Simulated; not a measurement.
# Y3B2: one candidate structure, part 2 of 3

Where does Y3B2 go from the start given, corundum type (R-3c, No. 167)?

DFT PBE, scalar-relativistic, plane waves, PAW.

## (3) A loose first relaxation

Edit input.yaml of step 2 so:

```diff
@@ -19,3 +19,3 @@
 kpoints:
-  mp_grid: { grid: [6, 6, 6] }
+  mp_grid: { grid: [3, 3, 3] }
 hamiltonian:
@@ -29 +29,6 @@
   eigenvalues: true
+relax:
+  adjacent_minimum: "off"
+  f_tol: 0.04
+  max_steps: 70
+  cell: { stress_tol: 0.4 }
```

On the command line:

```
$ dft run input.yaml --threads 1 --pin off --max-ram 2560MiB --backend cpu --events-out ev --progress --plain --runs-dir out
```

Standard output:

```text
Warning: RAYON_NUM_THREADS=1 ignored (pool sized by the plan → 1); use --threads N
Engine: dft, x86_64-unknown-linux-gnu
Pseudopotentials: kind: paw
Pseudopotential: Y, paw, valence charge 11, recommended cutoff 420 eV (normal), Y.paw
Pseudopotential: B, paw, valence charge 3, recommended cutoff 420 eV (normal), B.paw
Functional definition: PBE
  parameter kappa = 0.804
  parameter beta = 0.06672455060314922
  exchange = pbe_x(kappa = kappa, mu = beta*pi^2/3)
  correlation = pbe_c(beta = beta)
Crystal: 10 atoms, lattice volume = 189.548 Å³
Basis set: ecut = 420 eV, 3721 PW (Γ), exchange–correlation on 90×90×90 points (8 copies of the dense FFT grid, shifted against one another)
Bands: 49, of which v1, the nominal top of the filled ones, is band 39 counted from 1 (38 counted from 0)
Symmetry: 12 space group operations
Space group: R-3c (ITA 167), of the structure as read, at distance tolerance 5.7e-5 Å
k-points: 6 of 27
Non-local potential: Y, projectors of the file, l = 0: 3, l = 1: 2, l = 2: 2, l = 3: 1
Non-local potential: B, projectors of the file, l = 0: 2, l = 1: 2, l = 2: 1
PAW form: soft (Blöchl's): semilocal exchange-correlation on the pseudo side does not see the compensation charge
PAW one-centre angular grid: Y, 590 points (default); XC on 64 Gauss nodes
PAW one-centre angular grid: B, 110 points (default); XC on 64 Gauss nodes
Initial density: superposition of atomic densities (neutral atoms: chi_scale 0, normalization atom), corrected by the library's trained network
Initial wavefunctions: pseudopotential atomic-orbital guess
Functional: x = pbe(κ = 0.804, μ = 0.2195149727645171), c = pbe(β = 0.06672455060314922)
SCF iter   1: F=—  HF=-23713.863870 eV  |F-HF|=—  |Δ(HF+E_count)|=         —  Δρ=5.29e-3  dr2=8.59e-2  ethr=1.77e-3  ⟨swp⟩=5.3  Hψ=1108  notcnv=0
preconditioner: auto → Resta (q_TF=auto, 2.353 Å⁻¹)  ε∞=3.3  [insulator: Δε(μ)=0.109 eV  Ē_g=14.320 eV  σ=0.100 eV  W_gap=0.55  n_scr=46 (ndim 8)  ℏωp=21.9 eV  f_vac=0.000  D(μ)=8.56/eV (n_scr^D=70)  ε∞_Penn≈3.3]
SCF iter   2: F=—  HF=-23713.846353 eV  |F-HF|=—  |Δ(HF+E_count)|=   1.75e-2  Δρ=2.39e-3  dr2=1.14e-2  ethr=1.10e-4  ⟨swp⟩=2.5  Hψ=461  notcnv=0
preconditioner: auto → Kerker (q_TF=auto, 2.353 Å⁻¹)  [metal: Δε(μ)=0.092 eV  Ē_g=14.316 eV  σ=0.100 eV  W_gap=0.48  n_scr=46 (ndim 8)  ℏωp=21.9 eV  f_vac=0.000  D(μ)=9.01/eV (n_scr^D=70)]
SCF iter   3: F=—  HF=-23713.845918 eV  |F-HF|=—  |Δ(HF+E_count)|=   4.35e-4  Δρ=7.49e-4  dr2=1.01e-3  ethr=1.46e-5  ⟨swp⟩=2.2  Hψ=361  notcnv=0
SCF iter   4: F=—  HF=-23713.846073 eV  |F-HF|=—  |Δ(HF+E_count)|=   1.55e-4  Δρ=1.06e-4  dr2=2.30e-5  ethr=1.30e-6  ⟨swp⟩=2.5  Hψ=375  notcnv=0
SCF iter   5: F=—  HF=-23713.846122 eV  |F-HF|=—  |Δ(HF+E_count)|=   4.93e-5  Δρ=2.77e-5  dr2=2.20e-6  ethr=2.95e-8  ⟨swp⟩=2.0  Hψ=354  notcnv=0
SCF iter   6: F=—  HF=-23713.846122 eV  |F-HF|=—  |Δ(HF+E_count)|=   3.88e-7  Δρ=6.68e-6  dr2=1.60e-7  ethr=2.82e-9  ⟨swp⟩=2.0  Hψ=340  notcnv=0
SCF iter   7: F=-23713.846122 eV  HF=-23713.846122 eV  |F-HF|=9.71e-10  |Δ(HF+E_count)|=   6.49e-9  Δρ=1.42e-6  dr2=5.85e-9  ethr=1.28e-10  ⟨swp⟩=8.7  Hψ=982  notcnv=0
SCF 1 converged in 7 iterations: F = -23713.846122 eV  dr2 = 5.85e-9
relax step   1: F+E_penalty+E_count = -23713.84612232 eV  Δ(F+E_penalty+E_count) = +0.000e0 eV  max|allowed force component| = 8.603e-2 eV/Å  Δτ_max = 0.0000 Å  P = +16.994 GPa  Ω = 189.548 Å³  (7 SCF iters, dr2 threshold 1.00e-7 eV, accepted)
Crystal: 10 atoms, lattice volume = 217.280 Å³
Basis set: ecut = 420 eV, 4219 PW (Γ), exchange–correlation on 90×90×90 points (8 copies of the dense FFT grid, shifted against one another)
Initial density: handed on by an earlier stage of this run
Initial wavefunctions: those handed on with the density
iter 1 solved again at ethr=1.92e-3 eV; its pass at ethr=3.10e-3 eV (dr2=1.50e0 eV) is discarded
SCF iter   1: F=—  HF=-23715.746261 eV  |F-HF|=—  |Δ(HF+E_count)|=         —  Δρ=1.63e-2  dr2=1.51e0  ethr=1.92e-3  ⟨swp⟩=1.0  Hψ=1371  notcnv=0
preconditioner: auto → Kerker (q_TF=auto, 2.300 Å⁻¹)  [metal: Δε(μ)=0.031 eV  Ē_g=3.597 eV  σ=0.100 eV  W_gap=0.17  n_scr=52 (ndim 8)  ℏωp=13.8 eV  f_vac=0.000  D(μ)=14.15/eV (n_scr^D=144)]
SCF iter   2: F=—  HF=-23715.476275 eV  |F-HF|=—  |Δ(HF+E_count)|=   2.70e-1  Δρ=5.46e-3  dr2=1.92e-1  ethr=1.92e-3  ⟨swp⟩=2.0  Hψ=410  notcnv=0
SCF iter   3: F=—  HF=-23715.444167 eV  |F-HF|=—  |Δ(HF+E_count)|=   3.21e-2  Δρ=1.75e-3  dr2=1.71e-2  ethr=2.47e-4  ⟨swp⟩=2.0  Hψ=368  notcnv=0
SCF iter   4: F=—  HF=-23715.441749 eV  |F-HF|=—  |Δ(HF+E_count)|=   2.42e-3  Δρ=3.22e-4  dr2=3.96e-4  ethr=2.20e-5  ⟨swp⟩=2.0  Hψ=355  notcnv=0
SCF iter   5: F=—  HF=-23715.441821 eV  |F-HF|=—  |Δ(HF+E_count)|=   7.23e-5  Δρ=7.32e-5  dr2=1.83e-5  ethr=5.07e-7  ⟨swp⟩=2.3  Hψ=454  notcnv=0
SCF iter   6: F=—  HF=-23715.441824 eV  |F-HF|=—  |Δ(HF+E_count)|=   3.28e-6  Δρ=2.54e-5  dr2=2.12e-6  ethr=2.35e-8  ⟨swp⟩=2.3  Hψ=418  notcnv=0
SCF iter   7: F=-23715.441824 eV  HF=-23715.441824 eV  |F-HF|=9.82e-9  |Δ(HF+E_count)|=   2.85e-7  Δρ=5.22e-6  dr2=6.89e-8  ethr=1.28e-9  ⟨swp⟩=7.0  Hψ=1100  notcnv=0
SCF 2 converged in 7 iterations: F = -23715.441824 eV  dr2 = 6.89e-8
relax step   2: F+E_penalty+E_count = -23715.44182449 eV  Δ(F+E_penalty+E_count) = -1.596e0 eV  max|allowed force component| = 2.687e-1 eV/Å  Δτ_max = 0.0126 Å  P = +2.811 GPa  Ω = 217.280 Å³  energy of the carried Pulay correction = -7.332e-3 eV  (7 SCF iters, dr2 threshold 1.00e-6 eV, accepted)
Crystal: 10 atoms, lattice volume = 224.048 Å³
Basis set: ecut = 420 eV, 4359 PW (Γ), exchange–correlation on 90×90×90 points (8 copies of the dense FFT grid, shifted against one another)
iter 1 solved again at ethr=1.35e-4 eV; its pass at ethr=3.10e-3 eV (dr2=1.05e-1 eV) is discarded
SCF iter   1: F=—  HF=-23715.576561 eV  |F-HF|=—  |Δ(HF+E_count)|=         —  Δρ=4.89e-3  dr2=1.05e-1  ethr=1.35e-4  ⟨swp⟩=1.0  Hψ=1608  notcnv=0
preconditioner: auto → Kerker (q_TF=auto, 2.288 Å⁻¹)  [metal: Δε(μ)=0.007 eV  Ē_g=3.657 eV  σ=0.100 eV  W_gap=0.04  n_scr=52 (ndim 8)  ℏωp=13.6 eV  f_vac=0.000  D(μ)=15.42/eV (n_scr^D=174)]
SCF iter   2: F=—  HF=-23715.560238 eV  |F-HF|=—  |Δ(HF+E_count)|=   1.63e-2  Δρ=2.43e-3  dr2=2.46e-2  ethr=1.35e-4  ⟨swp⟩=2.0  Hψ=347  notcnv=0
SCF iter   3: F=—  HF=-23715.556758 eV  |F-HF|=—  |Δ(HF+E_count)|=   3.48e-3  Δρ=8.77e-4  dr2=3.28e-3  ethr=3.15e-5  ⟨swp⟩=2.0  Hψ=339  notcnv=0
SCF iter   4: F=—  HF=-23715.556484 eV  |F-HF|=—  |Δ(HF+E_count)|=   2.74e-4  Δρ=1.44e-4  dr2=5.32e-5  ethr=4.20e-6  ⟨swp⟩=2.0  Hψ=371  notcnv=0
SCF iter   5: F=—  HF=-23715.556547 eV  |F-HF|=—  |Δ(HF+E_count)|=   6.29e-5  Δρ=2.46e-5  dr2=1.96e-6  ethr=6.82e-8  ⟨swp⟩=2.5  Hψ=474  notcnv=0
SCF iter   6: F=-23715.556547 eV  HF=-23715.556547 eV  |F-HF|=8.97e-9  |Δ(HF+E_count)|=   3.65e-7  Δρ=4.64e-6  dr2=7.39e-8  ethr=1.28e-9  ⟨swp⟩=6.3  Hψ=1124  notcnv=0
SCF 3 converged in 6 iterations: F = -23715.556547 eV  dr2 = 7.39e-8
relax step   3: F+E_penalty+E_count = -23715.55654734 eV  Δ(F+E_penalty+E_count) = -1.147e-1 eV  max|allowed force component| = 1.969e-1 eV/Å  Δτ_max = 0.0605 Å  P = +0.503 GPa  Ω = 224.048 Å³  energy of the carried Pulay correction = -8.972e-3 eV  (6 SCF iters, dr2 threshold 1.00e-6 eV, accepted)
Crystal: 10 atoms, lattice volume = 226.931 Å³
Basis set: ecut = 420 eV, 4437 PW (Γ), exchange–correlation on 90×90×90 points (8 copies of the dense FFT grid, shifted against one another)
iter 1 solved again at ethr=4.02e-5 eV; its pass at ethr=3.10e-3 eV (dr2=3.14e-2 eV) is discarded
SCF iter   1: F=—  HF=-23715.567060 eV  |F-HF|=—  |Δ(HF+E_count)|=         —  Δρ=3.07e-3  dr2=3.14e-2  ethr=4.02e-5  ⟨swp⟩=1.0  Hψ=1392  notcnv=0
preconditioner: auto → Kerker (q_TF=auto, 2.283 Å⁻¹)  [metal: Δε(μ)=0.062 eV  Ē_g=3.677 eV  σ=0.100 eV  W_gap=0.33  n_scr=52 (ndim 8)  ℏωp=13.5 eV  f_vac=0.000  D(μ)=13.60/eV (n_scr^D=138)]
SCF iter   2: F=—  HF=-23715.561510 eV  |F-HF|=—  |Δ(HF+E_count)|=   5.55e-3  Δρ=1.69e-3  dr2=1.05e-2  ethr=4.02e-5  ⟨swp⟩=1.0  Hψ=294  notcnv=0
SCF iter   3: F=—  HF=-23715.558967 eV  |F-HF|=—  |Δ(HF+E_count)|=   2.54e-3  Δρ=1.90e-4  dr2=1.24e-4  ethr=1.35e-5  ⟨swp⟩=2.0  Hψ=386  notcnv=0
SCF iter   4: F=—  HF=-23715.558995 eV  |F-HF|=—  |Δ(HF+E_count)|=   2.86e-5  Δρ=7.65e-5  dr2=1.08e-5  ethr=1.59e-7  ⟨swp⟩=2.0  Hψ=389  notcnv=0
SCF iter   5: F=-23715.558999 eV  HF=-23715.558999 eV  |F-HF|=2.27e-7  |Δ(HF+E_count)|=   3.37e-6  Δρ=1.42e-5  dr2=7.66e-7  ethr=1.28e-9  ⟨swp⟩=6.8  Hψ=1178  notcnv=0
SCF 4 converged in 5 iterations: F = -23715.558999 eV  dr2 = 7.66e-7
relax step   4: F+E_penalty+E_count = -23715.55899854 eV  Δ(F+E_penalty+E_count) = -2.451e-3 eV  max|allowed force component| = 1.498e-1 eV/Å  Δτ_max = 0.0407 Å  P = -0.349 GPa  Ω = 226.931 Å³  energy of the carried Pulay correction = -9.655e-3 eV  (5 SCF iters, dr2 threshold 1.00e-6 eV, accepted)
Crystal: 10 atoms, lattice volume = 225.939 Å³
Basis set: ecut = 420 eV, 4413 PW (Γ), exchange–correlation on 90×90×90 points (8 copies of the dense FFT grid, shifted against one another)
iter 1 solved again at ethr=8.09e-6 eV; its pass at ethr=3.10e-3 eV (dr2=6.31e-3 eV) is discarded
SCF iter   1: F=—  HF=-23715.582987 eV  |F-HF|=—  |Δ(HF+E_count)|=         —  Δρ=1.70e-3  dr2=6.80e-3  ethr=8.09e-6  ⟨swp⟩=2.0  Hψ=1332  notcnv=0
preconditioner: auto → Kerker (q_TF=auto, 2.285 Å⁻¹)  [metal: Δε(μ)=0.034 eV  Ē_g=3.677 eV  σ=0.100 eV  W_gap=0.19  n_scr=52 (ndim 8)  ℏωp=13.5 eV  f_vac=0.000  D(μ)=14.01/eV (n_scr^D=138)]
SCF iter   2: F=—  HF=-23715.582442 eV  |F-HF|=—  |Δ(HF+E_count)|=   5.46e-4  Δρ=1.03e-3  dr2=2.87e-3  ethr=8.09e-6  ⟨swp⟩=1.0  Hψ=294  notcnv=0
SCF iter   3: F=—  HF=-23715.582000 eV  |F-HF|=—  |Δ(HF+E_count)|=   4.42e-4  Δρ=1.30e-4  dr2=4.20e-5  ethr=3.68e-6  ⟨swp⟩=2.0  Hψ=370  notcnv=0
SCF iter   4: F=—  HF=-23715.582040 eV  |F-HF|=—  |Δ(HF+E_count)|=   3.99e-5  Δρ=3.69e-5  dr2=3.64e-6  ethr=5.38e-8  ⟨swp⟩=2.0  Hψ=383  notcnv=0
SCF iter   5: F=-23715.582040 eV  HF=-23715.582040 eV  |F-HF|=5.86e-9  |Δ(HF+E_count)|=   7.86e-8  Δρ=1.03e-5  dr2=2.99e-7  ethr=1.28e-9  ⟨swp⟩=5.8  Hψ=1097  notcnv=0
SCF 5 converged in 5 iterations: F = -23715.582040 eV  dr2 = 2.99e-7
relax step   5: F+E_penalty+E_count = -23715.58203954 eV  Δ(F+E_penalty+E_count) = -2.304e-2 eV  max|allowed force component| = 4.521e-2 eV/Å  Δτ_max = 0.0309 Å  P = -0.040 GPa  Ω = 225.939 Å³  energy of the carried Pulay correction = -9.422e-3 eV  (5 SCF iters, dr2 threshold 1.00e-6 eV, accepted)
Crystal: 10 atoms, lattice volume = 225.870 Å³
iter 1 solved again at ethr=1.57e-6 eV; its pass at ethr=3.10e-3 eV (dr2=1.23e-3 eV) is discarded
SCF iter   1: F=—  HF=-23715.583541 eV  |F-HF|=—  |Δ(HF+E_count)|=         —  Δρ=5.00e-4  dr2=1.30e-3  ethr=1.57e-6  ⟨swp⟩=3.0  Hψ=1304  notcnv=0
preconditioner: auto → Kerker (q_TF=auto, 2.285 Å⁻¹)  [metal: Δε(μ)=0.034 eV  Ē_g=3.676 eV  σ=0.100 eV  W_gap=0.19  n_scr=52 (ndim 8)  ℏωp=13.5 eV  f_vac=0.000  D(μ)=13.90/eV (n_scr^D=138)]
SCF iter   2: F=—  HF=-23715.583338 eV  |F-HF|=—  |Δ(HF+E_count)|=   2.02e-4  Δρ=3.03e-4  dr2=4.97e-4  ethr=1.57e-6  ⟨swp⟩=1.0  Hψ=294  notcnv=0
SCF iter   3: F=—  HF=-23715.583206 eV  |F-HF|=—  |Δ(HF+E_count)|=   1.32e-4  Δρ=5.08e-5  dr2=1.19e-5  ethr=6.37e-7  ⟨swp⟩=2.0  Hψ=376  notcnv=0
SCF iter   4: F=—  HF=-23715.583246 eV  |F-HF|=—  |Δ(HF+E_count)|=   4.03e-5  Δρ=1.89e-5  dr2=9.90e-7  ethr=1.52e-8  ⟨swp⟩=2.0  Hψ=387  notcnv=0
SCF iter   5: F=—  HF=-23715.583246 eV  |F-HF|=—  |Δ(HF+E_count)|=   4.67e-8  Δρ=5.75e-6  dr2=1.55e-7  ethr=1.64e-10  ⟨swp⟩=5.7  Hψ=1076  notcnv=0
SCF iter   6: F=-23715.583246 eV  HF=-23715.583246 eV  |F-HF|=8.26e-10  |Δ(HF+E_count)|=   1.93e-8  Δρ=1.35e-6  dr2=7.92e-9  ethr=1.64e-10  ⟨swp⟩=4.0  Hψ=863  notcnv=0
SCF 6 converged in 6 iterations: F = -23715.583246 eV  dr2 = 7.92e-9
relax step   6: F+E_penalty+E_count = -23715.58324641 eV  Δ(F+E_penalty+E_count) = -1.207e-3 eV  max|allowed force component| = 6.064e-3 eV/Å  Δτ_max = 0.0090 Å  P = -0.012 GPa  Ω = 225.870 Å³  energy of the carried Pulay correction = -9.405e-3 eV  (6 SCF iters, dr2 threshold 1.28e-7 eV, accepted)
Basis set: ecut = 420 eV, 4413 PW (Γ), exchange–correlation on 100×100×100 points (8 copies of the dense FFT grid, shifted against one another)
Initial wavefunctions: pseudopotential atomic-orbital guess (no wavefunctions were taken with the density)
iter 1 solved again at ethr=2.69e-7 eV; its pass at ethr=3.10e-3 eV (dr2=2.10e-4 eV) is discarded
SCF iter   1: F=—  HF=-23715.601374 eV  |F-HF|=—  |Δ(HF+E_count)|=         —  Δρ=2.32e-4  dr2=2.59e-5  ethr=2.69e-7  ⟨swp⟩=3.0  Hψ=1829  notcnv=0
preconditioner: auto → Kerker (q_TF=auto, 2.285 Å⁻¹)  [metal: Δε(μ)=0.034 eV  Ē_g=3.676 eV  σ=0.100 eV  W_gap=0.19  n_scr=52 (ndim 8)  ℏωp=13.5 eV  f_vac=0.000  D(μ)=13.91/eV (n_scr^D=138)]
SCF iter   2: F=—  HF=-23715.601499 eV  |F-HF|=—  |Δ(HF+E_count)|=   1.25e-4  Δρ=1.25e-4  dr2=3.80e-6  ethr=3.33e-8  ⟨swp⟩=2.0  Hψ=387  notcnv=0
SCF iter   3: F=—  HF=-23715.601619 eV  |F-HF|=—  |Δ(HF+E_count)|=   1.20e-4  Δρ=3.20e-5  dr2=3.30e-7  ethr=4.87e-9  ⟨swp⟩=2.0  Hψ=387  notcnv=0
SCF iter   4: F=-23715.601622 eV  HF=-23715.601622 eV  |F-HF|=5.24e-10  |Δ(HF+E_count)|=   2.90e-6  Δρ=1.20e-6  dr2=2.80e-9  ethr=8.21e-12  ⟨swp⟩=4.5  Hψ=1244  notcnv=0
SCF 7 converged in 4 iterations: F = -23715.601622 eV  dr2 = 2.80e-9
relax step   7: F+E_penalty+E_count = -23715.60162152 eV  Δ(F+E_penalty+E_count) = -1.838e-2 eV  max|allowed force component| = 5.699e-3 eV/Å  Δτ_max = 0.0000 Å  P = +0.069 GPa  Ω = 225.870 Å³  stress off target by 7.52e-2 GPa  SCF on the basis re-selected at this cell (its energy is not comparable with the rows above)  (4 SCF iters)
basis re-selected at this cell: Δ(F+E_penalty+E_count) = -1.838e-2 eV, ΔP = +0.081 GPa vs the last step (what re-selecting the basis moved, of the pressure what is left beyond the Pulay correction that the steps carried, after the strain that the cell walked since its last selection, with what the two solves' SCF thresholds leave and, on support functions, any second-order correction that the steps lacked; it is no measure of the basis error at this ecutwfc). The dense FFT grid was sized anew with the basis: this SCF ran on 50×50×50 points, the steps before it on 45×45×45, so part of this shift can come from that change (see relax.cell in the input reference). This SCF's stress stands 7.52e-2 GPa from its target on what of the cell is left free (relax.cell.stress_tol is 4.00e-1 GPa) and its largest allowed force component is 5.70e-3 eV/Å (relax.f_tol is 4.00e-2 eV/Å): within both
SCF converged after 4 iterations
Free energy (F): -23715.601622 eV
Harris-Foulkes:  -23715.601622 eV  (|F-HF|=5.24e-10)
Internal energy: -23715.532017 eV  (E = F + TS)
E sigma→0 (E₀):  -23715.566819 eV
Entropy (-TS):   -0.069605 eV (-6.960 meV/atom)
Fermi energy:    8.764068 eV
--- Per-component energies (eV) ---
  E_band       = -676.161970
  E_kinetic    = 2006.586150
  E_local      = -3820.548437  (includes V_loc(G=0)·N_el)
  E_nonlocal   = 348.999301
  E_hartree    = 1229.610345
  E_xc         = -1163.868049
  E_vxc        = -1340.748033  (∫ρ·V_xc dr)
  E_paw        = -17265.993063  (= ΣΔE_a)
  E_vpaw       = -329.671087  (= ΣTr[D̂ρ^β])
  E_aug_tail   = 0.000010  (compensation charges beyond the density's cutoff)
  E_ewald      = -5050.318273
  E_smearing   = -0.069605  (= −TS)
  E_closure    = -0.000000  (closes the sum)
  Σ components = -23715.601622   (vs F -23715.601622, Δ=0.00e0)
--- Forces (eV/Å), atoms counted from 1 ---
  atom   1  Y      0.00071687     0.00000000    -0.00000000
  atom   2  Y     -0.00035843     0.00062083     0.00000000
  atom   3  Y     -0.00035843    -0.00062083    -0.00000000
  atom   4  Y     -0.00071687    -0.00000000     0.00000000
  atom   5  Y      0.00035843    -0.00062083    -0.00000000
  atom   6  Y      0.00035843     0.00062083     0.00000000
  atom   7  B     -0.00000000     0.00000000    -0.00569896
  atom   8  B     -0.00000000    -0.00000000     0.00569896
  atom   9  B      0.00000000    -0.00000000     0.00569896
  atom  10  B      0.00000000     0.00000000    -0.00569896
  max |Σ_I F_I| component: 3.00e-18 eV/Å
--- Stress (GPa, compression-positive) ---
        0.065188      -0.000000       0.000000
       -0.000000       0.065188      -0.000000
        0.000000      -0.000000       0.075230
  P = ⅓ Tr σ = 0.0685 GPa (0.685 kbar)
--- Band table (eV; the first three rows and the last of 6) ---
  k-point 0: bands = ["-33.1642", "-33.1281", "-33.1119", "-33.1119", "-33.1062", "-33.1062", "-13.4164", "-13.3705", "-13.3643", "-13.3643", "-13.2911", "-13.2718", "-13.2718", "-13.2284", "-13.2119", "-13.1854", "-13.1854", "-13.0191", "-13.0191", "-12.9848", "-12.9848", "-12.9530", "-12.9472", "-12.9472", "1.8195", "3.6107", "3.8784", "4.0095", "6.0828", "6.7655", "6.7655", "7.5414", "7.5414", "7.7155", "8.2549", "8.2549", "8.3183", "8.6758", "8.6758", "8.9144", "9.0661", "9.9303", "10.2548", "10.2548", "10.6570", "10.8174", "10.8174", "11.1774", "11.1774"]
  k-point 1: bands = ["-33.1520", "-33.1311", "-33.1148", "-33.1125", "-33.1094", "-33.1088", "-13.4096", "-13.4025", "-13.3666", "-13.3295", "-13.3201", "-13.2544", "-13.2414", "-13.2195", "-13.1520", "-13.1425", "-13.1298", "-13.0555", "-13.0465", "-13.0263", "-13.0139", "-13.0050", "-12.9544", "-12.9538", "2.3623", "3.4370", "3.5508", "3.7159", "6.6058", "6.7805", "6.9045", "7.2896", "7.3852", "7.7696", "8.0730", "8.3237", "8.3582", "8.4187", "8.8044", "8.8068", "9.2466", "9.5060", "9.6483", "10.1104", "10.2417", "10.4466", "11.0186", "11.2297", "11.4574"]
  k-point 2: bands = ["-33.1499", "-33.1292", "-33.1168", "-33.1156", "-33.1120", "-33.1051", "-13.4052", "-13.3659", "-13.3573", "-13.3417", "-13.3140", "-13.2571", "-13.2452", "-13.1992", "-13.1798", "-13.1394", "-13.1327", "-13.0568", "-13.0461", "-13.0426", "-13.0111", "-12.9907", "-12.9800", "-12.9624", "2.4638", "3.4683", "3.5525", "3.6781", "6.3767", "6.4673", "6.7410", "7.5702", "7.6163", "7.9894", "8.0651", "8.2390", "8.2851", "8.3609", "8.6950", "8.8398", "9.4357", "9.6981", "9.7233", "9.9549", "10.2095", "10.2146", "10.8228", "11.0076", "11.8139"]
  k-point 5: bands = ["-33.1408", "-33.1385", "-33.1196", "-33.1152", "-33.1081", "-33.1064", "-13.4088", "-13.3603", "-13.3321", "-13.3301", "-13.2730", "-13.2686", "-13.2613", "-13.2373", "-13.1584", "-13.1211", "-13.1210", "-13.0726", "-13.0606", "-13.0291", "-13.0227", "-13.0097", "-13.0013", "-12.9632", "2.9057", "3.0902", "3.4269", "3.6499", "6.3023", "6.7504", "6.9386", "7.2618", "7.7887", "7.9574", "8.1311", "8.1535", "8.2865", "8.4717", "8.5771", "8.6122", "9.2637", "9.4192", "9.6052", "9.9944", "10.0069", "10.3257", "11.2574", "11.6051", "11.6106"]
--- Relaxed structure (6 steps of the walk, 6 accepted, 1 SCFs on fresh bases) ---
  F+E_penalty+E_count = -23715.60162152 eV   max|allowed force component| = 5.699e-3 eV/Å   (the final SCF, on the basis selected at the relaxed cell)
  cell:  # Å, volume = 225.8698 Å³
    - [3.247462184787447, 1.8749231665337485, 6.182715225802833]
    - [-3.247462184787447, 1.8749231665337485, 6.182715225802833]
    - [9.4245183662822e-34, -3.749846333176741, 6.182715225769706]
  atoms:
    - { symbol: Y, position: [0.05842880792230565, 0.44157119207769435, 0.75] }
    - { symbol: Y, position: [0.7499999999999998, 0.05842880792230559, 0.44157119207769424] }
    - { symbol: Y, position: [0.4415711920776944, 0.75, 0.058428807922305814] }
    - { symbol: Y, position: [0.9415711920776944, 0.5584288079223056, 0.25000000000000006] }
    - { symbol: Y, position: [0.2500000000000001, 0.9415711920776945, 0.5584288079223059] }
    - { symbol: Y, position: [0.5584288079223055, 0.24999999999999994, 0.9415711920776941] }
    - { symbol: B, position: [0.8468129753788235, 0.8468129753788235, 0.8468129753788236] }
    - { symbol: B, position: [0.6531870246211764, 0.6531870246211764, 0.6531870246211764] }
    - { symbol: B, position: [0.15318702462117637, 0.15318702462117637, 0.1531870246211764] }
    - { symbol: B, position: [0.34681297537882355, 0.34681297537882355, 0.3468129753788236] }
```

It took 15 s on 1 thread of Intel Xeon 6975P-C (Granite Rapids), shared host; peak memory 0.52 GiB.

The steps of the relaxation:

| step | energy from step 1 (eV/cell) | largest force component (eV/Å) | pressure (GPa) | volume (Å³) |
| --- | --- | --- | --- | --- |
| 1 | 0.0000 | 0.0860 | 16.99 | 189.55 |
| 2 | -1.5957 | 0.2687 | 2.81 | 217.28 |
| 3 | -1.7104 | 0.1969 | 0.50 | 224.05 |
| 4 | -1.7129 | 0.1498 | -0.35 | 226.93 |
| 5 | -1.7359 | 0.0452 | -0.04 | 225.94 |
| 6 | -1.7371 | 0.0061 | -0.01 | 225.87 |
| 7 | -1.7555 | 0.0057 | 0.07 | 225.87 |

Step 1 is the start. Step 7 repeats the geometry before it on a plane-wave basis chosen anew for that cell, so its energy need not be comparable with the rows above.

Lengths and angles in the start's conventional setting:

|  | before | after | change |
| --- | --- | --- | --- |
| a (Å) | 6.219 | 6.495 | +4.4 % |
| b (Å) | 6.219 | 6.495 | +4.4 % |
| c (Å) | 16.979 | 18.548 | +9.2 % |
| volume (Å³/atom) | 18.95 | 22.59 | +19.2 % |
| shortest distance (Å) | 2.423 | 2.597 | +7.1 % |
| space group (0.01 Å) | R-3c | R-3c | same |

The run keeps the 12 symmetry operations of the start, so it could not have lowered the symmetry.

[end of part 2 of 3]
